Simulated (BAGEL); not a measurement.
# CH6FNSi (SMILES NC(F)[SiH3]) at HF/6-31G(d) (density fitting with qzvpp-jkfit, spherical functions)

What is the energy change on altering one bond length of CH6FNSi at HF/6-31G* (density fitting with qzvpp-jkfit, spherical functions)? 

The calculation is run with BAGEL 1.2.2.

6 further runs of the same task are left out: 5 that didn't finish, 1 set aside as unsound or not needed.

## (1) The structure to begin with

CH6FNSi has 10 atoms, charge 0, and is taken as a singlet. As SMILES, `NC(F)[SiH3]`. The coordinates come from a PBE0-D4/def2-TZVP relaxation. This is one conformer, not always the lowest.

Bond lengths: N1–C2 1.404 Å, C2–F3 1.424 Å, C2–Si4 1.905 Å, N1–H5 1.010 Å, N1–H6 1.011 Å, C2–H7 1.095 Å, Si4–H8 1.488 Å, Si4–H9 1.485 Å, Si4–H10 1.484 Å. Some angles: N1–C2–F3 112.9°, N1–C2–Si4 111.4°, F3–C2–Si4 107.5°, N1–C2–H7 109.0°, F3–C2–H7 104.9°, Si4–C2–H7 111.0°, C2–N1–H5 113.5°, C2–N1–H6 113.8°, C2–Si4–H8 108.0°, C2–Si4–H9 109.4°.

## (2) The energy at HF/6-31G(d) (density fitting with qzvpp-jkfit, spherical functions)

Input file input.json:

```json
{ "bagel": [

{
  "title": "molecule",
  "basis": "6-31gs.json",
  "df_basis": "qzvpp-jkfit",
  "angstrom": true,
  "geometry": [
    { "atom": "N", "xyz": [      -0.709300,       1.106200,      -0.683700 ] },
    { "atom": "C", "xyz": [       0.455500,       0.478500,      -0.215300 ] },
    { "atom": "F", "xyz": [       1.309800,       0.039200,      -1.266300 ] },
    { "atom": "Si", "xyz": [       0.043500,      -1.040200,       0.858700 ] },
    { "atom": "H", "xyz": [      -1.314600,       0.492200,      -1.210300 ] },
    { "atom": "H", "xyz": [      -0.533600,       1.953500,      -1.206700 ] },
    { "atom": "H", "xyz": [       1.050900,       1.206200,       0.345400 ] },
    { "atom": "H", "xyz": [      -0.942300,      -1.872100,       0.117600 ] },
    { "atom": "H", "xyz": [      -0.551100,      -0.588800,       2.142400 ] },
    { "atom": "H", "xyz": [       1.274200,      -1.825900,       1.121100 ] }
  ]
},

{ "title": "hf" },

{ "title": "print", "file": "orbitals.molden", "orbitals": true }

]}
```

The basis set 6-31G* is read from a file made from the Basis Set Exchange's data (not shown).

Launch:

```console
BAGEL_NUM_THREADS=1 BAGEL input.json > input.out
```

What it wrote:

```text
* using 1 threads per process

  ===============================================================
  ===============================================================

  *** Geometry ***

  { "atom" : "N", "xyz" : [     -1.340383,      2.090415,     -1.292006 ] },
  { "atom" : "C", "xyz" : [      0.860770,      0.904234,     -0.406858 ] },
  { "atom" : "F", "xyz" : [      2.475163,      0.074077,     -2.392960 ] },
  { "atom" : "Si", "xyz" : [      0.082203,     -1.965693,      1.622708 ] },
  { "atom" : "H", "xyz" : [     -2.484234,      0.930123,     -2.287136 ] },
  { "atom" : "H", "xyz" : [     -1.008358,      3.691580,     -2.280333 ] },
  { "atom" : "H", "xyz" : [      1.985913,      2.279388,      0.652711 ] },
  { "atom" : "H", "xyz" : [     -1.780689,     -3.537756,      0.222232 ] },
  { "atom" : "H", "xyz" : [     -1.041428,     -1.112671,      4.048549 ] },
  { "atom" : "H", "xyz" : [      2.407889,     -3.450451,      2.118572 ] },

  Number of auxiliary basis functions:      465

  Since a DF basis is specified, we compute 2- and 3-index integrals:
    o Being stored without compression. Storage requirement is 0.019 GB

  Number of basis functions:       72
  Number of electrons      :       42

    * METHOD: MOLECULE                             0.15

  *** RHF ***

  === Nuclear Repulsion ===
   174.1751272621

      * DIIS with orbital gradients will be used.

  === RHF iteration (6-31gs.json) ===
      0       -483.94339869          0.02106078           0.04
      1       -484.08913340          0.01117601           0.03
      2       -484.13552727          0.00176455           0.03
      3       -484.13727143          0.00055464           0.03
      4       -484.13739883          0.00011890           0.03
      5       -484.13741204          0.00003574           0.03
      6       -484.13741313          0.00001366           0.04
      7       -484.13741327          0.00000301           0.04
      8       -484.13741328          0.00000090           0.03
      9       -484.13741328          0.00000039           0.03
     10       -484.13741328          0.00000013           0.03
     11       -484.13741328          0.00000005           0.03
     12       -484.13741328          0.00000002           0.03
     13       -484.13741328          0.00000001           0.03
    * SCF iteration converged.

    * Permanent dipole moment:
           (    0.351240,    -0.302898,    -0.073948) a.u.

    * METHOD: HF                                   0.60

    * METHOD: PRINT                                0.01

  ===============================================================
```

It took 0.92 s on 1 thread of Intel Xeon 6975P-C (Granite Rapids), shared host; peak memory 0.1 GiB.

## (3) The distorted shape, same level

Input file input.json:

```json
{ "bagel": [

{
  "title": "molecule",
  "basis": "6-31gs.json",
  "df_basis": "qzvpp-jkfit",
  "angstrom": true,
  "geometry": [
    { "atom": "N", "xyz": [   -1.641118,    1.608348,   -1.058411 ] },
    { "atom": "C", "xyz": [    0.455500,    0.478500,   -0.215300 ] },
    { "atom": "F", "xyz": [    1.309800,    0.039200,   -1.266300 ] },
    { "atom": "Si", "xyz": [    0.043500,   -1.040200,    0.858700 ] },
    { "atom": "H", "xyz": [   -2.246418,    0.994348,   -1.585011 ] },
    { "atom": "H", "xyz": [   -1.465418,    2.455648,   -1.581411 ] },
    { "atom": "H", "xyz": [    1.050900,    1.206200,    0.345400 ] },
    { "atom": "H", "xyz": [   -0.942300,   -1.872100,    0.117600 ] },
    { "atom": "H", "xyz": [   -0.551100,   -0.588800,    2.142400 ] },
    { "atom": "H", "xyz": [    1.274200,   -1.825900,    1.121100 ] }
  ]
},
{ "title": "hf" },
{ "title": "print", "file": "orbitals.molden", "orbitals": true }

]}
```

The basis set 6-31G* is read from a file made from the Basis Set Exchange's data (not shown).

Launch:

```console
BAGEL_NUM_THREADS=1 BAGEL input.json > input.out
```

What it wrote:

```text
* using 1 threads per process

  ===============================================================
  ===============================================================

  *** Geometry ***

  { "atom" : "N", "xyz" : [     -3.101264,      3.039337,     -2.000107 ] },
  { "atom" : "C", "xyz" : [      0.860770,      0.904234,     -0.406858 ] },
  { "atom" : "F", "xyz" : [      2.475163,      0.074077,     -2.392960 ] },
  { "atom" : "Si", "xyz" : [      0.082203,     -1.965693,      1.622708 ] },
  { "atom" : "H", "xyz" : [     -4.245115,      1.879045,     -2.995237 ] },
  { "atom" : "H", "xyz" : [     -2.769239,      4.640502,     -2.988434 ] },
  { "atom" : "H", "xyz" : [      1.985913,      2.279388,      0.652711 ] },
  { "atom" : "H", "xyz" : [     -1.780689,     -3.537756,      0.222232 ] },
  { "atom" : "H", "xyz" : [     -1.041428,     -1.112671,      4.048549 ] },
  { "atom" : "H", "xyz" : [      2.407889,     -3.450451,      2.118572 ] },

  Number of auxiliary basis functions:      465

  Since a DF basis is specified, we compute 2- and 3-index integrals:
    o Being stored without compression. Storage requirement is 0.019 GB

  Number of basis functions:       72
  Number of electrons      :       42

    * METHOD: MOLECULE                             0.15

  *** RHF ***

  === Nuclear Repulsion ===
   153.6160295556

      * DIIS with orbital gradients will be used.

  === RHF iteration (6-31gs.json) ===
      0       -483.53502645          0.02838300           0.04
      1       -483.50607162          0.03109814           0.03
      2       -483.92204100          0.00393325           0.03
      3       -483.93164738          0.00178539           0.03
      4       -483.93374004          0.00055715           0.03
      5       -483.93407382          0.00028884           0.03
      6       -483.93416322          0.00012208           0.03
      7       -483.93419194          0.00005066           0.03
      8       -483.93419647          0.00003321           0.03
      9       -483.93419710          0.00001498           0.03
     10       -483.93419778          0.00001037           0.03
     11       -483.93419802          0.00000463           0.03
     12       -483.93419808          0.00000199           0.03
     13       -483.93419809          0.00000082           0.03
     14       -483.93419809          0.00000049           0.03
     15       -483.93419809          0.00000021           0.03
     16       -483.93419809          0.00000008           0.03
     17       -483.93419809          0.00000005           0.03
     18       -483.93419809          0.00000002           0.03
     19       -483.93419809          0.00000001           0.03
    * SCF iteration converged.

    * Permanent dipole moment:
           (   -0.215776,     0.142870,    -0.307740) a.u.

    * METHOD: HF                                   0.78

    * METHOD: PRINT                                0.01

  ===============================================================
```

Run time: 1.1 s. Hardware: 1 thread of Intel Xeon 6975P-C (Granite Rapids), shared host; peak memory 0.1 GiB.

## (4) What came out

At HF/6-31G* (density fitting with qzvpp-jkfit, spherical functions):

```
                                                         quantity          value
                                        first shape: total energy  -484.13741 Eh
                                       first shape: dipole moment         1.19 D
                                         first shape: HOMO energy      -11.54 eV
                                         first shape: LUMO energy        4.14 eV
                                       first shape: HOMO–LUMO gap       15.68 eV
                                    distorted shape: total energy  -483.93420 Eh
                                   distorted shape: dipole moment         1.02 D
                                     distorted shape: HOMO energy       -8.84 eV
                                     distorted shape: LUMO energy        0.77 eV
                                   distorted shape: HOMO–LUMO gap        9.61 eV
energy change with the N1–C2 bond stretched from 1.404 to 2.526 Å       5.530 eV
```

One bond (distorted shape) is far stretched, which a spin-restricted single reference describes badly; a broken-symmetry solution may lie lower. With the N1–C2 bond stretched from 1.404 to 2.526 Å the energy rises by 5.53 eV (534 kJ/mol). The first shape isn't relaxed at this level, so the change isn't measured from a minimum. A restricted reference can't describe the breaking bond well at this length.
